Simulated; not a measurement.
# Al3Se2: one candidate structure

Where does Al3Se2 go from the start given, random cell with space group P31m (No. 157)?

Computed with an electronic-structure code (DFT PBE, scalar-relativistic, plane waves, PAW, unless a step's input says otherwise).

**1. The system as given**

The structure is trigonal, space group P31m (No. 157). Conventional cell: a = 5.496 Å, b = 5.496 Å, c = 4.514 Å, α = 90.00°, β = 90.00°, γ = 120.00°. Al (site symmetry m) is surrounded by 2 Se at 1.70 Å. Around Se (site symmetry 3) lie 3 Al at 1.70 Å.

As a file:

```cif
data_structure
_symmetry_space_group_name_H-M 'P31m'
_symmetry_Int_Tables_number 157
_cell_length_a 5.4960
_cell_length_b 5.4960
_cell_length_c 4.5142
_cell_angle_alpha 90.000
_cell_angle_beta 90.000
_cell_angle_gamma 120.000
_cell_volume 118.09
loop_
_atom_site_label
_atom_site_type_symbol
_atom_site_symmetry_multiplicity
_atom_site_Wyckoff_symbol
_atom_site_fract_x
_atom_site_fract_y
_atom_site_fract_z
_atom_site_occupancy
Al1 Al 3 c 0.41788 0.00000 0.49739 1
Se1 Se 2 b 0.66667 0.33333 0.59181 1
```

**2. A loose first relaxation**

The input, input.yaml:

```yaml
crystal:
  lattice:
    - [5.4960318749, 0.0, 0.0]
    - [-2.7480159375, 4.7597032237, 0.0]
    - [0.0, 0.0, 4.5142214656]
  atoms:
    - { symbol: Al, position: [0.4178790003, 0.0, 0.4973944534] }
    - { symbol: Al, position: [0.0, 0.4178790003, 0.4973944534] }
    - { symbol: Al, position: [0.5821209997, 0.5821209997, 0.4973944534] }
    - { symbol: Se, position: [0.6666666667, 0.3333333333, 0.5918068926] }
    - { symbol: Se, position: [0.3333333333, 0.6666666667, 0.5918068926] }
basis:
  ecutwfc: 420
kpoints:
  mp_grid: { grid: [6, 6, 4] }
hamiltonian:
  xc: pbe
scf:
  occupations: { method: gaussian, width: 0.1 }
  lower_state_search: "off"
output:
  forces: true
  stress: true
  eigenvalues: true
relax:
  adjacent_minimum: "off"
  f_tol: 0.04
  max_steps: 70
  cell: { stress_tol: 0.4 }
```

Command:

```bash
$ dft run input.yaml --threads 1 --pin off --max-ram 2560MiB --backend cpu --events-out ev --progress --plain --runs-dir out
```

The log of the run:

```text
Warning: RAYON_NUM_THREADS=1 ignored (pool sized by the plan → 1); use --threads N
Engine: dft, x86_64-unknown-linux-gnu
Pseudopotentials: kind: paw
Pseudopotential: Al, paw, valence charge 3, recommended cutoff 420 eV (normal), Al.paw
Pseudopotential: Se, paw, valence charge 16, recommended cutoff 420 eV (normal), Se.paw
Functional definition: PBE
  parameter kappa = 0.804
  parameter beta = 0.06672455060314922
  exchange = pbe_x(kappa = kappa, mu = beta*pi^2/3)
  correlation = pbe_c(beta = beta)
Crystal: 5 atoms, lattice volume = 118.090 Å³
Basis set: ecut = 420 eV, 2301 PW (Γ), exchange–correlation on 80×80×64 points (8 copies of the dense FFT grid, shifted against one another)
Bands: 26, of which v1, the nominal top of the filled ones, is band 21 counted from 1 (20 counted from 0)
Symmetry: 6 space group operations
Space group: P31m (ITA 157), of the structure as read, at distance tolerance 4.9e-5 Å
k-points: 24 of 144 (time reversal used)
Non-local potential: Al, projectors of the file, l = 0: 2, l = 1: 2, l = 2: 1
Non-local potential: Se, projectors of the file, l = 0: 2, l = 1: 2, l = 2: 3, l = 3: 1
PAW form: soft (Blöchl's): semilocal exchange-correlation on the pseudo side does not see the compensation charge
PAW one-centre angular grid: Al, 110 points (default); XC on 64 Gauss nodes
PAW one-centre angular grid: Se, 590 points (default); XC on 64 Gauss nodes
Initial density: superposition of atomic densities (neutral atoms: chi_scale 0, normalization atom), corrected by the library's trained network
Initial wavefunctions: pseudopotential atomic-orbital guess
Functional: x = pbe(κ = 0.804, μ = 0.2195149727645171), c = pbe(β = 0.06672455060314922)
SCF iter   1: F=—  HF=-12511.797952 eV  |F-HF|=—  |Δ(HF+E_count)|=         —  Δρ=1.27e-2  dr2=2.75e-1  ethr=1.77e-3  ⟨swp⟩=7.9  Hψ=3544  notcnv=0
preconditioner: auto → LDOS  [metal: Δε(μ)=0.037 eV  Ē_g=8.251 eV  σ=0.100 eV  W_gap=0.21  n_scr=26 (ndim 8)  ℏωp=14.1 eV  f_vac=0.088  D(μ)=5.84/eV (n_scr^D=58)  β→1.0]
SCF iter   2: F=—  HF=-12511.747974 eV  |F-HF|=—  |Δ(HF+E_count)|=   5.00e-2  Δρ=5.89e-3  dr2=8.05e-2  ethr=6.70e-4  ⟨swp⟩=2.3  Hψ=1143  notcnv=0  defer=15
SCF iter   3: F=—  HF=-12511.745216 eV  |F-HF|=—  |Δ(HF+E_count)|=   2.76e-3  Δρ=3.91e-3  dr2=2.10e-2  ethr=1.96e-4  ⟨swp⟩=2.8  Hψ=1142  notcnv=0  defer=15
SCF iter   4: F=—  HF=-12511.744428 eV  |F-HF|=—  |Δ(HF+E_count)|=   7.88e-4  Δρ=1.09e-3  dr2=3.23e-3  ethr=5.13e-5  ⟨swp⟩=2.0  Hψ=967  notcnv=0  defer=15
SCF iter   5: F=—  HF=-12511.744366 eV  |F-HF|=—  |Δ(HF+E_count)|=   6.21e-5  Δρ=2.44e-4  dr2=1.40e-4  ethr=7.88e-6  ⟨swp⟩=2.0  Hψ=781  notcnv=0  defer=15
SCF iter   6: F=—  HF=-12511.744356 eV  |F-HF|=—  |Δ(HF+E_count)|=   1.02e-5  Δρ=7.24e-5  dr2=1.28e-5  ethr=3.41e-7  ⟨swp⟩=2.0  Hψ=1103  notcnv=0  defer=15
SCF iter   7: F=—  HF=-12511.744405 eV  |F-HF|=—  |Δ(HF+E_count)|=   4.89e-5  Δρ=2.56e-5  dr2=1.51e-6  ethr=3.12e-8  ⟨swp⟩=2.0  Hψ=1120  notcnv=0  defer=15
SCF iter   8: F=—  HF=-12511.744404 eV  |F-HF|=—  |Δ(HF+E_count)|=   4.35e-7  Δρ=8.74e-6  dr2=1.57e-7  ethr=3.69e-9  ⟨swp⟩=2.0  Hψ=1105  notcnv=0  defer=15
SCF iter   9: F=-12511.744404 eV  HF=-12511.744404 eV  |F-HF|=6.54e-9  |Δ(HF+E_count)|=   6.34e-8  Δρ=2.43e-6  dr2=1.33e-8  ethr=2.44e-10  ⟨swp⟩=9.1  Hψ=2893  notcnv=0
SCF 1 converged in 9 iterations: F = -12511.744404 eV  dr2 = 1.33e-8
relax step   1: F+E_penalty+E_count = -12511.74440435 eV  Δ(F+E_penalty+E_count) = +0.000e0 eV  max|allowed force component| = 1.996e1 eV/Å  Δτ_max = 0.0000 Å  P = +116.719 GPa  Ω = 118.090 Å³  (9 SCF iters, dr2 threshold 1.00e-7 eV, accepted)
Crystal: 5 atoms, lattice volume = 130.235 Å³
Basis set: ecut = 420 eV, 2595 PW (Γ), exchange–correlation on 80×80×64 points (8 copies of the dense FFT grid, shifted against one another)
Initial density: handed on by an earlier stage of this run
Initial wavefunctions: those handed on with the density
iter 1 solved again at ethr=1.55e-3 eV; its pass at ethr=3.10e-3 eV (dr2=6.34e-1 eV) is discarded
SCF iter   1: F=—  HF=-12532.904430 eV  |F-HF|=—  |Δ(HF+E_count)|=         —  Δρ=2.14e-2  dr2=6.34e-1  ethr=1.55e-3  ⟨swp⟩=1.0  Hψ=4564  notcnv=0
preconditioner: auto → LDOS  [metal: Δε(μ)=0.063 eV  Ē_g=7.229 eV  σ=0.100 eV  W_gap=0.34  n_scr=26 (ndim 8)  ℏωp=13.4 eV  f_vac=0.047  D(μ)=6.68/eV (n_scr^D=58)  β→1.0]
SCF iter   2: F=—  HF=-12532.645160 eV  |F-HF|=—  |Δ(HF+E_count)|=   2.59e-1  Δρ=7.67e-3  dr2=1.51e-1  ethr=1.55e-3  ⟨swp⟩=3.3  Hψ=1427  notcnv=0  defer=1
SCF iter   3: F=—  HF=-12532.618500 eV  |F-HF|=—  |Δ(HF+E_count)|=   2.67e-2  Δρ=4.59e-3  dr2=5.17e-2  ethr=3.67e-4  ⟨swp⟩=2.5  Hψ=1439  notcnv=0  defer=14
SCF iter   4: F=—  HF=-12532.601844 eV  |F-HF|=—  |Δ(HF+E_count)|=   1.67e-2  Δρ=2.26e-3  dr2=1.50e-2  ethr=1.26e-4  ⟨swp⟩=2.0  Hψ=1212  notcnv=0  defer=14
SCF iter   5: F=—  HF=-12532.599325 eV  |F-HF|=—  |Δ(HF+E_count)|=   2.52e-3  Δρ=1.08e-3  dr2=3.06e-3  ethr=3.66e-5  ⟨swp⟩=2.7  Hψ=876  notcnv=0  defer=14
SCF iter   6: F=—  HF=-12532.598069 eV  |F-HF|=—  |Δ(HF+E_count)|=   1.26e-3  Δρ=2.50e-4  dr2=1.59e-4  ethr=7.47e-6  ⟨swp⟩=2.0  Hψ=1104  notcnv=0  defer=14
SCF iter   7: F=—  HF=-12532.598199 eV  |F-HF|=—  |Δ(HF+E_count)|=   1.30e-4  Δρ=8.57e-5  dr2=1.99e-5  ethr=3.89e-7  ⟨swp⟩=2.8  Hψ=1098  notcnv=0  defer=14
SCF iter   8: F=—  HF=-12532.598204 eV  |F-HF|=—  |Δ(HF+E_count)|=   4.96e-6  Δρ=2.04e-5  dr2=8.46e-7  ethr=4.85e-8  ⟨swp⟩=2.2  Hψ=905  notcnv=0  defer=14
SCF iter   9: F=-12532.598205 eV  HF=-12532.598205 eV  |F-HF|=4.04e-8  |Δ(HF+E_count)|=   8.19e-7  Δρ=4.73e-6  dr2=3.97e-8  ethr=1.22e-9  ⟨swp⟩=9.4  Hψ=3242  notcnv=0
SCF 2 converged in 9 iterations: F = -12532.598205 eV  dr2 = 3.97e-8
relax step   2: F+E_penalty+E_count = -12532.59820459 eV  Δ(F+E_penalty+E_count) = -2.085e1 eV  max|allowed force component| = 1.379e1 eV/Å  Δτ_max = 0.1527 Å  P = +56.339 GPa  Ω = 130.235 Å³  energy of the carried Pulay correction = -2.798e-3 eV  (9 SCF iters, dr2 threshold 5.00e-7 eV, accepted)
Crystal: 5 atoms, lattice volume = 136.523 Å³
Basis set: ecut = 420 eV, 2655 PW (Γ), exchange–correlation on 80×80×64 points (8 copies of the dense FFT grid, shifted against one another)
iter 1 solved again at ethr=8.45e-4 eV; its pass at ethr=3.10e-3 eV (dr2=3.47e-1 eV) is discarded
SCF iter   1: F=—  HF=-12544.292491 eV  |F-HF|=—  |Δ(HF+E_count)|=         —  Δρ=1.59e-2  dr2=3.46e-1  ethr=8.45e-4  ⟨swp⟩=1.0  Hψ=4235  notcnv=0
preconditioner: auto → LDOS  [metal: Δε(μ)=0.058 eV  Ē_g=6.673 eV  σ=0.100 eV  W_gap=0.32  n_scr=26 (ndim 8)  ℏωp=13.1 eV  f_vac=0.039  D(μ)=5.17/eV (n_scr^D=44)  β→1.0]
SCF iter   2: F=—  HF=-12544.185590 eV  |F-HF|=—  |Δ(HF+E_count)|=   1.07e-1  Δρ=6.82e-3  dr2=1.13e-1  ethr=8.44e-4  ⟨swp⟩=3.2  Hψ=1278  notcnv=0
SCF iter   3: F=—  HF=-12544.156980 eV  |F-HF|=—  |Δ(HF+E_count)|=   2.86e-2  Δρ=2.47e-3  dr2=1.75e-2  ethr=2.76e-4  ⟨swp⟩=2.4  Hψ=1444  notcnv=0  defer=14
SCF iter   4: F=—  HF=-12544.151714 eV  |F-HF|=—  |Δ(HF+E_count)|=   5.27e-3  Δρ=9.62e-4  dr2=3.70e-3  ethr=4.27e-5  ⟨swp⟩=2.0  Hψ=1075  notcnv=0  defer=14
SCF iter   5: F=—  HF=-12544.151144 eV  |F-HF|=—  |Δ(HF+E_count)|=   5.71e-4  Δρ=4.87e-4  dr2=7.60e-4  ethr=9.02e-6  ⟨swp⟩=2.8  Hψ=1120  notcnv=0  defer=14
SCF iter   6: F=—  HF=-12544.150813 eV  |F-HF|=—  |Δ(HF+E_count)|=   3.31e-4  Δρ=1.20e-4  dr2=3.86e-5  ethr=1.85e-6  ⟨swp⟩=2.0  Hψ=1106  notcnv=0  defer=14
SCF iter   7: F=—  HF=-12544.150756 eV  |F-HF|=—  |Δ(HF+E_count)|=   5.71e-5  Δρ=4.35e-5  dr2=5.13e-6  ethr=9.41e-8  ⟨swp⟩=3.0  Hψ=1139  notcnv=0  defer=14
SCF iter   8: F=-12544.150757 eV  HF=-12544.150757 eV  |F-HF|=7.53e-8  |Δ(HF+E_count)|=   1.24e-6  Δρ=9.45e-6  dr2=1.92e-7  ethr=1.22e-9  ⟨swp⟩=8.5  Hψ=3943  notcnv=0
SCF 3 converged in 8 iterations: F = -12544.150757 eV  dr2 = 1.92e-7
relax step   3: F+E_penalty+E_count = -12544.15075689 eV  Δ(F+E_penalty+E_count) = -1.155e1 eV  max|allowed force component| = 7.916e0 eV/Å  Δτ_max = 0.1949 Å  P = +22.686 GPa  Ω = 136.523 Å³  energy of the carried Pulay correction = -4.142e-3 eV  (8 SCF iters, dr2 threshold 5.00e-7 eV, accepted)
[... from here on, the SCF cycles and remarks between the steps are left out ...]
relax step   4: F+E_penalty+E_count = -12548.78714172 eV  Δ(F+E_penalty+E_count) = -4.636e0 eV  max|allowed force component| = 3.128e0 eV/Å  Δτ_max = 0.1949 Å  P = +6.250 GPa  Ω = 139.828 Å³  energy of the carried Pulay correction = -4.822e-3 eV  (8 SCF iters, dr2 threshold 5.00e-7 eV, accepted)
relax step   5: F+E_penalty+E_count = -12549.88305738 eV  Δ(F+E_penalty+E_count) = -1.096e0 eV  max|allowed force component| = 7.025e-1 eV/Å  Δτ_max = 0.1673 Å  P = +0.894 GPa  Ω = 127.863 Å³  energy of the carried Pulay correction = -2.273e-3 eV  (7 SCF iters, dr2 threshold 5.00e-7 eV, accepted)
relax step   6: F+E_penalty+E_count = -12550.03457871 eV  Δ(F+E_penalty+E_count) = -1.515e-1 eV  max|allowed force component| = 5.835e-1 eV/Å  Δτ_max = 0.0514 Å  P = +0.916 GPa  Ω = 121.481 Å³  energy of the carried Pulay correction = -8.098e-4 eV  (6 SCF iters, dr2 threshold 5.00e-7 eV, accepted)
relax step   7: F+E_penalty+E_count = -12550.29867276 eV  Δ(F+E_penalty+E_count) = -2.641e-1 eV  max|allowed force component| = 5.387e-1 eV/Å  Δτ_max = 0.0892 Å  P = +0.838 GPa  Ω = 113.427 Å³  energy of the carried Pulay correction = +1.152e-3 eV  (6 SCF iters, dr2 threshold 5.00e-7 eV, accepted)
relax step   8: F+E_penalty+E_count = -12550.53460955 eV  Δ(F+E_penalty+E_count) = -2.359e-1 eV  max|allowed force component| = 5.657e-1 eV/Å  Δτ_max = 0.0639 Å  P = +1.693 GPa  Ω = 106.794 Å³  energy of the carried Pulay correction = +2.873e-3 eV  (7 SCF iters, dr2 threshold 5.00e-7 eV, accepted)
relax step   9: F+E_penalty+E_count = -12550.74545999 eV  Δ(F+E_penalty+E_count) = -2.109e-1 eV  max|allowed force component| = 5.480e-1 eV/Å  Δτ_max = 0.0618 Å  P = +2.508 GPa  Ω = 102.394 Å³  energy of the carried Pulay correction = +4.072e-3 eV  (7 SCF iters, dr2 threshold 5.00e-7 eV, accepted)
relax step  10: F+E_penalty+E_count = -12550.86179872 eV  Δ(F+E_penalty+E_count) = -1.163e-1 eV  max|allowed force component| = 3.775e-1 eV/Å  Δτ_max = 0.0629 Å  P = +1.392 GPa  Ω = 103.500 Å³  energy of the carried Pulay correction = +3.766e-3 eV  (7 SCF iters, dr2 threshold 5.00e-7 eV, accepted)
relax step  11: F+E_penalty+E_count = -12550.88719658 eV  Δ(F+E_penalty+E_count) = -2.540e-2 eV  max|allowed force component| = 1.097e-1 eV/Å  Δτ_max = 0.0801 Å  P = +0.828 GPa  Ω = 103.649 Å³  energy of the carried Pulay correction = +3.725e-3 eV  (7 SCF iters, dr2 threshold 5.00e-7 eV, accepted)
relax step  12: F+E_penalty+E_count = -12550.89427755 eV  Δ(F+E_penalty+E_count) = -7.081e-3 eV  max|allowed force component| = 1.901e-1 eV/Å  Δτ_max = 0.0245 Å  P = -1.500 GPa  Ω = 108.126 Å³  energy of the carried Pulay correction = +2.519e-3 eV  (7 SCF iters, dr2 threshold 5.00e-7 eV, accepted)
relax step  13: F+E_penalty+E_count = -12550.93889154 eV  Δ(F+E_penalty+E_count) = -4.461e-2 eV  max|allowed force component| = 2.507e-2 eV/Å  Δτ_max = 0.0690 Å  P = +0.184 GPa  Ω = 104.153 Å³  energy of the carried Pulay correction = +3.587e-3 eV  (6 SCF iters, dr2 threshold 5.00e-7 eV, accepted)
Basis set: ecut = 420 eV, 2065 PW (Γ), exchange–correlation on 80×80×50 points (8 copies of the dense FFT grid, shifted against one another)
Initial wavefunctions: pseudopotential atomic-orbital guess (no wavefunctions were taken with the density)
iter 1 solved again at ethr=1.72e-8 eV; its pass at ethr=3.10e-3 eV (dr2=7.07e-6 eV) is discarded
SCF iter   1: F=—  HF=-12550.937126 eV  |F-HF|=—  |Δ(HF+E_count)|=         —  Δρ=4.19e-4  dr2=5.16e-6  ethr=1.72e-8  ⟨swp⟩=3.0  Hψ=4671  notcnv=0
preconditioner: auto → Resta (q_TF=auto, 2.336 Å⁻¹)  ε∞=5.1  [insulator: Δε(μ)=0.223 eV  Ē_g=8.277 eV  σ=0.100 eV  W_gap=0.54  n_scr=26 (ndim 8)  ℏωp=16.7 eV  f_vac=0.000  D(μ)=1.22/eV (n_scr^D=6)  ε∞_Penn≈5.1]
SCF iter   2: F=—  HF=-12550.938603 eV  |F-HF|=—  |Δ(HF+E_count)|=   1.48e-3  Δρ=2.12e-4  dr2=1.19e-6  ethr=1.26e-8  ⟨swp⟩=2.2  Hψ=930  notcnv=0
SCF iter   3: F=—  HF=-12550.939074 eV  |F-HF|=—  |Δ(HF+E_count)|=   4.71e-4  Δρ=3.27e-5  dr2=4.34e-8  ethr=2.89e-9  ⟨swp⟩=2.0  Hψ=819  notcnv=0
SCF iter   4: F=-12550.939085 eV  HF=-12550.939085 eV  |F-HF|=1.68e-8  |Δ(HF+E_count)|=   1.11e-5  Δρ=1.99e-6  dr2=1.73e-9  ethr=7.80e-12  ⟨swp⟩=3.0  Hψ=2530  notcnv=0
SCF 14 converged in 4 iterations: F = -12550.939085 eV  dr2 = 1.73e-9
relax step  14: F+E_penalty+E_count = -12550.93908519 eV  Δ(F+E_penalty+E_count) = -1.937e-4 eV  max|allowed force component| = 2.508e-2 eV/Å  Δτ_max = 0.0000 Å  P = +0.169 GPa  Ω = 104.153 Å³  stress off target by 1.85e-1 GPa  SCF on the basis re-selected at this cell (its energy is not comparable with the rows above)  (4 SCF iters)
basis re-selected at this cell: Δ(F+E_penalty+E_count) = -1.937e-4 eV, ΔP = -0.015 GPa vs the last step (what re-selecting the basis moved, of the pressure what is left beyond the Pulay correction that the steps carried, after the strain that the cell walked since its last selection, with what the two solves' SCF thresholds leave and, on support functions, any second-order correction that the steps lacked; it is no measure of the basis error at this ecutwfc). The dense FFT grid was sized anew with the basis: this SCF ran on 40×40×25 points, the steps before it on 40×40×32, so part of this shift can come from that change (see relax.cell in the input reference). This SCF's stress stands 1.85e-1 GPa from its target on what of the cell is left free (relax.cell.stress_tol is 4.00e-1 GPa) and its largest allowed force component is 2.51e-2 eV/Å (relax.f_tol is 4.00e-2 eV/Å): within both
SCF converged after 4 iterations
Free energy (F): -12550.939085 eV
Harris-Foulkes:  -12550.939085 eV  (|F-HF|=1.68e-8)
Internal energy: -12550.932991 eV  (E = F + TS)
E sigma→0 (E₀):  -12550.936038 eV
Entropy (-TS):   -0.006094 eV (-1.219 meV/atom)
Fermi energy:    8.083655 eV
--- Per-component energies (eV) ---
  E_band       = -758.888214
  E_kinetic    = 300.260556
  E_local      = -5809.085378  (includes V_loc(G=0)·N_el)
  E_nonlocal   = -1158.231691
  E_hartree    = 2881.499860
  E_xc         = -325.591148
  E_vxc        = -280.665842  (∫ρ·V_xc dr)
  E_paw        = -5224.760395  (= ΣΔE_a)
  E_vpaw       = 425.835680  (= ΣTr[D̂ρ^β])
  E_aug_tail   = -0.001186  (compensation charges beyond the density's cutoff)
  E_ewald      = -3215.023609
  E_smearing   = -0.006094  (= −TS)
  E_closure    = -0.000000  (closes the sum)
  Σ components = -12550.939085   (vs F -12550.939085, Δ=0.00e0)
--- Forces (eV/Å), atoms counted from 1 ---
  atom   1  Al    -0.02220268    -0.00000000    -0.01671671
  atom   2  Al     0.01110134    -0.01922808    -0.01671671
  atom   3  Al     0.01110134     0.01922808    -0.01671671
  atom   4  Se    -0.00000000    -0.00000000     0.02507728
  atom   5  Se     0.00000000     0.00000000     0.02507728
  max |Σ_I F_I| component: 4.45e-6 eV/Å
--- Stress (GPa, compression-positive) ---
        0.160645      -0.000000       0.000000
       -0.000000       0.160645      -0.000000
        0.000000       0.000000       0.185247
  P = ⅓ Tr σ = 0.1688 GPa (1.688 kbar)
--- Band table (eV; the first three rows and the last of 24) ---
  k-point 0: bands = ["-40.3014", "-40.2998", "-40.2912", "-40.2912", "-40.2905", "-40.2905", "-40.2622", "-40.2622", "-40.2606", "-40.2606", "-6.9514", "-5.1854", "1.7357", "1.7357", "2.6158", "3.6750", "3.6750", "4.4064", "6.2391", "7.9620", "9.8976", "9.8976", "10.9624", "12.2288", "12.2288", "12.3965"]
  k-point 1: bands = ["-40.3009", "-40.2993", "-40.2913", "-40.2913", "-40.2906", "-40.2906", "-40.2622", "-40.2622", "-40.2606", "-40.2606", "-6.5983", "-4.9321", "0.8914", "2.2635", "2.2635", "4.1324", "4.2426", "4.2426", "4.3762", "8.2986", "8.2986", "8.9554", "8.9554", "9.7020", "11.3998", "12.7942"]
  k-point 2: bands = ["-40.3004", "-40.2988", "-40.2914", "-40.2914", "-40.2907", "-40.2907", "-40.2622", "-40.2622", "-40.2606", "-40.2606", "-6.1479", "-4.6365", "-0.5735", "2.7697", "3.1097", "3.1097", "5.2534", "5.3793", "5.3793", "6.2057", "6.2057", "7.1527", "7.1527", "7.6894", "13.0948", "13.0948"]
  k-point 23: bands = ["-40.3001", "-40.3001", "-40.2913", "-40.2909", "-40.2909", "-40.2905", "-40.2629", "-40.2613", "-40.2613", "-40.2598", "-5.8570", "-5.8570", "0.6914", "2.2099", "2.2099", "3.7814", "3.7814", "4.4192", "6.6328", "7.8111", "8.7278", "8.7278", "11.0667", "11.0667", "11.2374", "11.9802"]
--- Relaxed structure (13 steps of the walk, 13 accepted, 1 SCFs on fresh bases) ---
  F+E_penalty+E_count = -12550.93908519 eV   max|allowed force component| = 2.508e-2 eV/Å   (the final SCF, on the basis selected at the relaxed cell)
  cell:  # Å, volume = 104.1526 Å³
    - [5.696287582709905, 2.991942518088454e-11, -2.89851177943292e-17]
    - [-2.848143791380863, 4.933129753873669, 1.4492558897164613e-17]
    - [-2.3807220174120085e-17, -1.2503198480914304e-28, 3.7064302836013088]
  atoms:
    - { symbol: Al, position: [0.2951356746218814, 1.2802148642149636e-17, 0.33655942981170317] }
    - { symbol: Al, position: [1.406625689251403e-18, 0.2951356746218815, 0.33655942981170317] }
    - { symbol: Al, position: [0.7048643253781186, 0.7048643253781186, 0.33655942981170317] }
    - { symbol: Se, position: [0.6666666666666667, 0.33333333333333337, 0.8330594279824455] }
    - { symbol: Se, position: [0.33333333333333337, 0.6666666666666667, 0.8330594279824455] }
```

It took 92 s on 1 thread of Intel Xeon Platinum 8488C (Sapphire Rapids), shared host; peak memory 0.41 GiB.

Relaxation path:

| step | E - E(step 1) (eV/cell) | largest force component (eV/Å) | pressure (GPa) | volume (Å³) |
| --- | --- | --- | --- | --- |
| 1 | 0.0000 | 19.9553 | 116.72 | 118.09 |
| 2 | -20.8538 | 13.7904 | 56.34 | 130.24 |
| 3 | -32.4064 | 7.9161 | 22.69 | 136.52 |
| 4 | -37.0427 | 3.1280 | 6.25 | 139.83 |
| 5 | -38.1387 | 0.7025 | 0.89 | 127.86 |
| 6 | -38.2902 | 0.5835 | 0.92 | 121.48 |
| 7 | -38.5543 | 0.5387 | 0.84 | 113.43 |
| 8 | -38.7902 | 0.5657 | 1.69 | 106.79 |
| 9 | -39.0011 | 0.5480 | 2.51 | 102.39 |
| 10 | -39.1174 | 0.3775 | 1.39 | 103.50 |
| 11 | -39.1428 | 0.1097 | 0.83 | 103.65 |
| 12 | -39.1499 | 0.1901 | -1.50 | 108.13 |
| 13 | -39.1945 | 0.0251 | 0.18 | 104.15 |
| 14 | -39.1947 | 0.0251 | 0.17 | 104.15 |

Step 1 is the start. Step 14 repeats the geometry before it on a plane-wave basis chosen anew for that cell, so its energy need not be comparable with the rows above.

|  | before | after | change |
| --- | --- | --- | --- |
| a (Å) | 5.496 | 5.696 | +3.6 % |
| b (Å) | 5.496 | 5.696 | +3.6 % |
| c (Å) | 4.514 | 3.706 | -17.9 % |
| volume (Å³/atom) | 23.62 | 20.83 | -11.8 % |
| shortest distance (Å) | 1.704 | 2.730 | +60.2 % |
| space group (0.01 Å) | P31m | P31m | same |

The run keeps the 6 symmetry operations of the start, so it could not have lowered the symmetry.

(Continued in part 2 of 3.)
